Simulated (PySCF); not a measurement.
# C2H8B2: spin-spin couplings at several levels of theory, part 3 of 4

PySCF 2.14.0. Atoms count from 0. The steps go on from the part before.

### 8 J couplings: CAM-B3LYP/pcJ-1

What the job is given:

```
{"job": {"kind": "j", "xc": "CAM-B3LYP", "basis": "pcJ-1"}, "charge": 0, "multiplicity": 1}
B     -0.870988     1.517811     0.443424
B     -0.171152     0.053317     0.070890
C     -1.037508    -1.230784    -0.234847
C      1.403678    -0.091995     0.100796
H     -1.097914     2.345405    -0.416213
H     -1.164978     1.847039     1.574334
H     -0.531215    -1.959075    -0.888689
H     -1.172961    -1.731892     0.744006
H     -2.049470    -1.037594    -0.620039
H      1.981527     0.839324     0.187228
H      1.645504    -0.711653     0.985594
H      1.770291    -0.661730    -0.769681
```

With the program's defaults for keys left out, this is: CAM-B3LYP/pcJ-1 indirect spin-spin coupling, non-relativistic, gas phase.

The program printed:

```text
coarse grid: 9304 points
cycle   1  E = -130.5504267195  dE =  2.797e-02  |g| = 3.359e-01  |ddm| = 2.507e+00
cycle   2  E = -130.5635303822  dE = -1.310e-02  |g| = 2.726e-01  |ddm| = 4.544e-01
cycle   3  E = -130.5819022621  dE = -1.837e-02  |g| = 2.470e-02  |ddm| = 1.973e-01
cycle   4  E = -130.5821062146  dE = -2.040e-04  |g| = 5.675e-03  |ddm| = 3.924e-02
cycle   5  E = -130.5821176076  dE = -1.139e-05  |g| = 1.282e-03  |ddm| = 8.516e-03
cycle   6  E = -130.5821182148  dE = -6.072e-07  |g| = 2.385e-04  |ddm| = 2.688e-03
final grid: 87808 points
cycle   7  E = -130.6098563337  dE = -6.204e-05  |g| = 3.691e-03  |ddm| = 1.005e-02
cycle   8  E = -130.6098569928  dE = -6.591e-07  |g| = 2.902e-03  |ddm| = 3.776e-03
cycle   9  E = -130.6098589698  dE = -1.977e-06  |g| = 2.925e-04  |ddm| = 1.947e-03
cycle  10  E = -130.6098589893  dE = -1.950e-08  |g| = 2.766e-05  |ddm| = 2.078e-04
cycle  11  E = -130.6098589896  dE = -2.802e-10  |g| = 1.113e-05  |ddm| = 4.431e-05
converged SCF energy = -130.6098589896

Indirect spin-spin couplings (Hz)
  i      j    bonds     total        FC       PSO       DSO        SD
  0 B    1 B    1     68.615    69.913    -1.893     0.160     0.435
  0 B    2 C    2      6.949     7.122     0.034    -0.022    -0.185
  0 B    3 C    2      6.723     6.861     0.086    -0.018    -0.206
  0 B    4 H    1    119.000   120.687    -2.179     0.206     0.287
  0 B    5 H    1    119.832   121.513    -2.175     0.203     0.291
  0 B    6 H    3      6.288     6.240     0.462    -0.439     0.025
  0 B    7 H    3     -0.883    -0.807     0.161    -0.195    -0.043
  0 B    8 H    3      3.439     3.339     0.072    -0.002     0.030
  0 B    9 H    3      4.352     4.176     0.074     0.031     0.071
  0 B   10 H    3     -0.031     0.028     0.270    -0.280    -0.049
  0 B   11 H    3      3.528     3.527     0.417    -0.399    -0.017
  1 B    2 C    1     45.149    46.711    -2.084     0.159     0.363
  1 B    3 C    1     43.136    44.660    -2.068     0.160     0.385
  1 B    4 H    2      4.164     4.300    -0.031    -0.163     0.059
  1 B    5 H    2      4.631     4.781    -0.021    -0.184     0.054
  1 B    6 H    2     -5.768    -5.354    -0.140    -0.338     0.064
  1 B    7 H    2     -5.504    -5.758     0.154    -0.167     0.266
  1 B    8 H    2     -3.076    -2.487    -0.254    -0.362     0.027
  1 B    9 H    2     -2.868    -2.205    -0.295    -0.380     0.011
  1 B   10 H    2     -5.365    -5.523     0.123    -0.193     0.228
  1 B   11 H    2     -5.456    -5.221    -0.047    -0.291     0.104
  2 C    3 C    2      1.478     1.708    -0.216    -0.013         -
  2 C    4 H    3     -0.857    -0.837     0.129    -0.149         -
  2 C    5 H    3     -0.615    -0.614     0.145    -0.145         -
  2 C    6 H    1    127.536   125.479     1.568     0.489         -
  2 C    7 H    1    110.722   108.254     1.968     0.499         -
  2 C    8 H    1    128.972   126.899     1.606     0.467         -
  2 C    9 H    3     11.045    11.124     0.301    -0.381         -
  2 C   10 H    3      0.700     0.750     0.019    -0.069         -
  2 C   11 H    3      5.001     5.079    -0.055    -0.023         -
  3 C    4 H    3     -0.998    -0.988     0.128    -0.139         -
  3 C    5 H    3     -0.733    -0.737     0.143    -0.139         -
  3 C    6 H    3      7.386     7.449    -0.066     0.004         -
  3 C    7 H    3     -0.326    -0.286     0.096    -0.137         -
  3 C    8 H    3      9.158     9.239     0.287    -0.368         -
  3 C    9 H    1    130.929   128.902     1.562     0.465         -
  3 C   10 H    1    113.504   111.111     1.894     0.499         -
  3 C   11 H    1    123.828   121.681     1.656     0.491         -
  4 H    5 H    2    -12.704   -12.343     1.538    -1.899         -
  4 H    6 H    4      2.398     2.465     0.905    -0.972         -
  4 H    7 H    4      2.649     2.735     1.018    -1.104         -
  4 H    8 H    4     -0.540    -0.530     0.118    -0.129         -
  4 H    9 H    4     -0.430    -0.421     0.140    -0.150         -
  4 H   10 H    4      1.338     1.419     1.125    -1.206         -
  4 H   11 H    4      3.524     3.586     0.738    -0.799         -
  5 H    6 H    4     -1.734    -1.664     1.202    -1.272         -
  5 H    7 H    4      3.589     3.622     0.188    -0.221         -
  5 H    8 H    4      1.423     1.462     0.449    -0.488         -
  5 H    9 H    4      0.487     0.511     0.294    -0.317         -
  5 H   10 H    4      4.403     4.448     0.394    -0.438         -
  5 H   11 H    4     -1.211    -1.138     1.213    -1.286         -
  6 H    7 H    2    -18.589   -18.715     2.674    -2.548         -
  6 H    8 H    2     -9.552    -9.644     2.969    -2.877         -
  6 H    9 H    4     -0.337    -0.252     1.308    -1.393         -
  6 H   10 H    4      1.275     1.356     0.168    -0.249         -
  6 H   11 H    4     -0.530    -0.559    -1.045     1.073         -
  7 H    8 H    2    -19.026   -19.151     2.699    -2.574         -
  7 H    9 H    4     -0.880    -0.777     1.310    -1.413         -
  7 H   10 H    4      3.709     3.740    -0.410     0.379         -
  7 H   11 H    4      2.696     2.797     0.822    -0.924         -
  8 H    9 H    4      2.199     2.303     1.375    -1.479         -
  8 H   10 H    4      0.234     0.332     1.406    -1.504         -
  8 H   11 H    4     -0.294    -0.198     1.095    -1.191         -
  9 H   10 H    2    -16.230   -16.342     2.788    -2.675         -
  9 H   11 H    2    -10.908   -11.007     2.942    -2.842         -
 10 H   11 H    2    -19.957   -20.091     2.616    -2.483         -
```

It took 25 s on 1 thread of Arm Neoverse V1, shared host; peak memory 0.8 GiB.

This run: J(C2,H6) 122.6 Hz, J(B0,H4) 119.4 Hz, J(B0,B1) 68.6 Hz (means over like pairs).

### 9 J couplings: BHandHLYP/pcJ-1

Settings changed since step 8:

```diff
@@ -1,2 +1,2 @@
-{"job": {"kind": "j", "xc": "CAM-B3LYP", "basis": "pcJ-1"}, "charge": 0, "multiplicity": 1}
+{"job": {"kind": "j", "xc": "BHandHLYP", "basis": "pcJ-1"}, "charge": 0, "multiplicity": 1}
 B     -0.870988     1.517811     0.443424
```

With the program's defaults for keys left out, this is: BHandHLYP/pcJ-1 indirect spin-spin coupling, non-relativistic, gas phase.

The program printed:

```text
coarse grid: 9304 points
cycle   1  E = -130.5695177023  dE =  1.956e-02  |g| = 3.194e-01  |ddm| = 2.490e+00
cycle   2  E = -130.5872517677  dE = -1.773e-02  |g| = 2.259e-01  |ddm| = 4.381e-01
cycle   3  E = -130.6002438839  dE = -1.299e-02  |g| = 3.100e-02  |ddm| = 1.848e-01
cycle   4  E = -130.6005457308  dE = -3.018e-04  |g| = 4.688e-03  |ddm| = 3.941e-02
cycle   5  E = -130.6005534979  dE = -7.767e-06  |g| = 9.800e-04  |ddm| = 6.602e-03
final grid: 87808 points
cycle   6  E = -130.6182697807  dE = -3.110e-05  |g| = 2.881e-03  |ddm| = 9.338e-03
cycle   7  E = -130.6182703964  dE = -6.156e-07  |g| = 2.393e-03  |ddm| = 3.408e-03
cycle   8  E = -130.6182717865  dE = -1.390e-06  |g| = 8.891e-05  |ddm| = 1.587e-03
cycle   9  E = -130.6182717887  dE = -2.126e-09  |g| = 3.370e-05  |ddm| = 1.164e-04
cycle  10  E = -130.6182717890  dE = -3.502e-10  |g| = 7.861e-06  |ddm| = 4.658e-05
converged SCF energy = -130.6182717890

Indirect spin-spin couplings (Hz)
  i      j    bonds     total        FC       PSO       DSO        SD
  0 B    1 B    1     75.558    76.615    -1.699     0.159     0.482
  0 B    2 C    2      6.720     6.888     0.033    -0.022    -0.178
  0 B    3 C    2      6.487     6.624     0.079    -0.018    -0.198
  0 B    4 H    1    128.201   129.754    -2.000     0.200     0.246
  0 B    5 H    1    129.112   130.658    -1.994     0.197     0.251
  0 B    6 H    3      6.691     6.648     0.459    -0.440     0.024
  0 B    7 H    3     -0.833    -0.764     0.166    -0.195    -0.040
  0 B    8 H    3      3.457     3.361     0.069    -0.002     0.029
  0 B    9 H    3      4.376     4.211     0.068     0.031     0.067
  0 B   10 H    3      0.073     0.126     0.272    -0.280    -0.045
  0 B   11 H    3      3.817     3.816     0.415    -0.399    -0.015
  1 B    2 C    1     52.496    53.895    -1.946     0.158     0.388
  1 B    3 C    1     50.366    51.724    -1.930     0.159     0.413
  1 B    4 H    2      4.268     4.369    -0.003    -0.165     0.067
  1 B    5 H    2      4.738     4.853     0.007    -0.185     0.062
  1 B    6 H    2     -7.200    -6.825    -0.105    -0.340     0.070
  1 B    7 H    2     -6.622    -6.877     0.166    -0.169     0.258
  1 B    8 H    2     -4.382    -3.840    -0.212    -0.364     0.034
  1 B    9 H    2     -4.216    -3.603    -0.249    -0.382     0.018
  1 B   10 H    2     -6.495    -6.662     0.138    -0.195     0.223
  1 B   11 H    2     -6.751    -6.547    -0.019    -0.293     0.109
  2 C    3 C    2      1.076     1.292    -0.203    -0.013         -
  2 C    4 H    3     -0.817    -0.798     0.131    -0.149         -
  2 C    5 H    3     -0.514    -0.514     0.145    -0.145         -
  2 C    6 H    1    139.086   137.086     1.517     0.483         -
  2 C    7 H    1    121.200   118.800     1.905     0.495         -
  2 C    8 H    1    140.502   138.481     1.559     0.462         -
  2 C    9 H    3     11.436    11.511     0.307    -0.382         -
  2 C   10 H    3      0.781     0.828     0.022    -0.069         -
  2 C   11 H    3      5.097     5.171    -0.051    -0.023         -
  3 C    4 H    3     -0.966    -0.956     0.129    -0.139         -
  3 C    5 H    3     -0.649    -0.652     0.143    -0.140         -
  3 C    6 H    3      7.460     7.518    -0.062     0.004         -
  3 C    7 H    3     -0.168    -0.128     0.098    -0.137         -
  3 C    8 H    3      9.506     9.582     0.292    -0.369         -
  3 C    9 H    1    142.624   140.646     1.518     0.459         -
  3 C   10 H    1    124.115   121.786     1.834     0.494         -
  3 C   11 H    1    135.058   132.969     1.604     0.485         -
  4 H    5 H    2    -13.932   -13.573     1.548    -1.907         -
  4 H    6 H    4      2.431     2.499     0.905    -0.974         -
  4 H    7 H    4      2.410     2.497     1.019    -1.106         -
  4 H    8 H    4     -0.579    -0.568     0.119    -0.130         -
  4 H    9 H    4     -0.435    -0.424     0.140    -0.151         -
  4 H   10 H    4      1.083     1.165     1.126    -1.208         -
  4 H   11 H    4      3.530     3.594     0.738    -0.801         -
  5 H    6 H    4     -1.868    -1.796     1.202    -1.274         -
  5 H    7 H    4      3.442     3.476     0.189    -0.223         -
  5 H    8 H    4      1.396     1.436     0.450    -0.490         -
  5 H    9 H    4      0.489     0.514     0.294    -0.319         -
  5 H   10 H    4      4.311     4.357     0.394    -0.440         -
  5 H   11 H    4     -1.412    -1.337     1.213    -1.287         -
  6 H    7 H    2    -21.883   -21.992     2.671    -2.562         -
  6 H    8 H    2    -12.275   -12.352     2.969    -2.892         -
  6 H    9 H    4     -0.386    -0.300     1.310    -1.395         -
  6 H   10 H    4      1.236     1.316     0.171    -0.251         -
  6 H   11 H    4     -0.621    -0.651    -1.042     1.072         -
  7 H    8 H    2    -22.333   -22.442     2.697    -2.588         -
  7 H    9 H    4     -0.956    -0.852     1.311    -1.416         -
  7 H   10 H    4      3.473     3.503    -0.408     0.378         -
  7 H   11 H    4      2.569     2.672     0.824    -0.927         -
  8 H    9 H    4      2.380     2.484     1.377    -1.481         -
  8 H   11 H    4     -0.355    -0.258     1.097    -1.193         -
  9 H   10 H    2    -19.265   -19.362     2.787    -2.690         -
  9 H   11 H    2    -13.645   -13.730     2.942    -2.857         -
 10 H   11 H    2    -23.486   -23.603     2.613    -2.497         -
```

It took 20 s on 1 thread of Arm Neoverse V1, shared host; peak memory 0.75 GiB.

This run: J(C2,H6) 133.8 Hz, J(B0,H4) 128.7 Hz, J(B0,B1) 75.6 Hz (means over like pairs).

### 10 J couplings: B3LYP/pcJ-0

Settings changed since step 9:

```diff
@@ -1,2 +1,2 @@
-{"job": {"kind": "j", "xc": "BHandHLYP", "basis": "pcJ-1"}, "charge": 0, "multiplicity": 1}
+{"job": {"kind": "j", "xc": "B3LYP", "basis": "pcJ-0"}, "charge": 0, "multiplicity": 1}
 B     -0.870988     1.517811     0.443424
```

With the program's defaults for keys left out, this is: B3LYP/pcJ-0 indirect spin-spin coupling, non-relativistic, gas phase.

The program printed:

```text
coarse grid: 9304 points
cycle   1  E = -130.4743649593  dE = -2.043e-01  |g| = 4.599e-01  |ddm| = 3.002e+00
cycle   2  E = -130.4613050271  dE =  1.306e-02  |g| = 5.077e-01  |ddm| = 1.093e+00
cycle   3  E = -130.5322753985  dE = -7.097e-02  |g| = 2.830e-02  |ddm| = 5.402e-01
cycle   4  E = -130.5325071572  dE = -2.318e-04  |g| = 1.170e-02  |ddm| = 6.398e-02
cycle   5  E = -130.5325578980  dE = -5.074e-05  |g| = 8.887e-04  |ddm| = 2.102e-02
cycle   6  E = -130.5325580960  dE = -1.980e-07  |g| = 4.859e-04  |ddm| = 1.750e-03
final grid: 87808 points
cycle   7  E = -130.5228999748  dE = -2.722e-05  |g| = 4.209e-03  |ddm| = 9.458e-03
cycle   8  E = -130.5228989628  dE =  1.012e-06  |g| = 4.008e-03  |ddm| = 6.732e-03
cycle   9  E = -130.5229029380  dE = -3.975e-06  |g| = 4.940e-04  |ddm| = 4.208e-03
cycle  10  E = -130.5229030024  dE = -6.443e-08  |g| = 4.531e-05  |ddm| = 5.201e-04
cycle  11  E = -130.5229030031  dE = -6.866e-10  |g| = 3.925e-06  |ddm| = 7.618e-05
converged SCF energy = -130.5229030031

Indirect spin-spin couplings (Hz)
  i      j    bonds     total        FC       PSO       DSO        SD
  0 B    1 B    1     59.032    60.677    -2.044     0.165     0.234
  0 B    2 C    2      3.709     3.884     0.002    -0.022    -0.155
  0 B    3 C    2      3.815     3.951     0.057    -0.018    -0.175
  0 B    4 H    1    109.137   110.975    -2.267     0.299     0.130
  0 B    5 H    1    109.765   111.595    -2.263     0.297     0.136
  0 B    6 H    3      5.475     5.575     0.305    -0.428     0.024
  0 B    7 H    3     -0.996    -0.861     0.082    -0.186    -0.032
  0 B    8 H    3      2.733     2.641     0.050     0.003     0.040
  0 B    9 H    3      3.564     3.395     0.059     0.035     0.076
  0 B   10 H    3     -0.157    -0.014     0.163    -0.269    -0.036
  0 B   11 H    3      3.069     3.195     0.272    -0.388    -0.010
  1 B    2 C    1     37.838    39.496    -2.096     0.165     0.273
  1 B    3 C    1     36.159    37.783    -2.080     0.166     0.290
  1 B    4 H    2      2.605     2.876    -0.161    -0.146     0.035
  1 B    5 H    2      2.737     3.033    -0.163    -0.166     0.034
  1 B    6 H    2     -5.055    -4.538    -0.275    -0.308     0.067
  1 B    7 H    2     -3.235    -3.288    -0.012    -0.135     0.200
  1 B    8 H    2     -2.983    -2.296    -0.387    -0.333     0.034
  1 B    9 H    2     -3.121    -2.362    -0.425    -0.351     0.017
  1 B   10 H    2     -3.312    -3.283    -0.041    -0.161     0.172
  1 B   11 H    2     -4.290    -3.932    -0.193    -0.261     0.096
  2 C    3 C    2      0.055     0.272    -0.203    -0.013         -
  2 C    4 H    3     -0.750    -0.689     0.083    -0.144         -
  2 C    5 H    3     -0.623    -0.574     0.091    -0.140         -
  2 C    6 H    1    111.576   109.665     1.313     0.598         -
  2 C    7 H    1     96.098    93.857     1.627     0.613         -
  2 C    8 H    1    113.458   111.542     1.339     0.577         -
  2 C    9 H    3     10.109    10.298     0.183    -0.372         -
  2 C   10 H    3      0.438     0.527    -0.026    -0.063         -
  2 C   11 H    3      4.452     4.548    -0.077    -0.019         -
  3 C    4 H    3     -0.904    -0.857     0.087    -0.134         -
  3 C    5 H    3     -0.723    -0.684     0.095    -0.134         -
  3 C    6 H    3      6.724     6.806    -0.090     0.007         -
  3 C    7 H    3     -0.507    -0.413     0.035    -0.129         -
  3 C    8 H    3      8.334     8.521     0.172    -0.359         -
  3 C    9 H    1    115.252   113.374     1.304     0.574         -
  3 C   10 H    1     98.626    96.451     1.564     0.612         -
  3 C   11 H    1    108.120   106.144     1.375     0.601         -
  4 H    5 H    2    -13.488   -12.490     0.739    -1.737         -
  4 H    6 H    4      2.036     2.386     0.591    -0.941         -
  4 H    7 H    4      2.580     2.964     0.680    -1.065         -
  4 H    8 H    4     -0.511    -0.445     0.045    -0.111         -
  4 H    9 H    4     -0.404    -0.333     0.060    -0.131         -
  4 H   10 H    4      1.271     1.682     0.756    -1.166         -
  4 H   11 H    4      3.176     3.476     0.470    -0.770         -
  5 H    6 H    4     -1.851    -1.417     0.802    -1.235         -
  5 H    7 H    4      3.520     3.642     0.078    -0.201         -
  5 H    8 H    4      1.457     1.646     0.272    -0.462         -
  5 H    9 H    4      0.533     0.663     0.164    -0.294         -
  5 H   10 H    4      4.198     4.389     0.222    -0.413         -
  5 H   11 H    4     -1.292    -0.857     0.813    -1.247         -
  6 H    7 H    2    -17.922   -17.074     1.453    -2.301         -
  6 H    8 H    2     -9.246    -8.240     1.629    -2.635         -
  6 H    9 H    4     -0.890    -0.380     0.840    -1.350         -
  6 H   10 H    4      1.401     1.600     0.019    -0.218         -
  6 H   11 H    4     -0.393    -0.686    -0.772     1.065         -
  7 H    8 H    2    -18.429   -17.568     1.463    -2.324         -
  7 H    9 H    4     -1.232    -0.715     0.851    -1.368         -
  7 H   10 H    4      3.650     3.611    -0.356     0.395         -
  7 H   11 H    4      2.666     3.060     0.486    -0.880         -
  8 H    9 H    4      1.504     2.030     0.912    -1.438         -
  8 H   10 H    4     -0.242     0.300     0.915    -1.457         -
  8 H   11 H    4     -0.665    -0.208     0.694    -1.151         -
  9 H   10 H    2    -15.778   -14.863     1.514    -2.428         -
  9 H   11 H    2    -10.620    -9.634     1.613    -2.599         -
 10 H   11 H    2    -19.181   -18.365     1.419    -2.234         -
```

Run time: 5.3 s. Hardware: 1 thread of Arm Neoverse V1, shared host; peak memory 0.4 GiB.

This run: J(B0,H4) 109.5 Hz, J(C2,H6) 107.2 Hz, J(B0,B1) 59.0 Hz (means over like pairs).

[end of part 3 of 4]
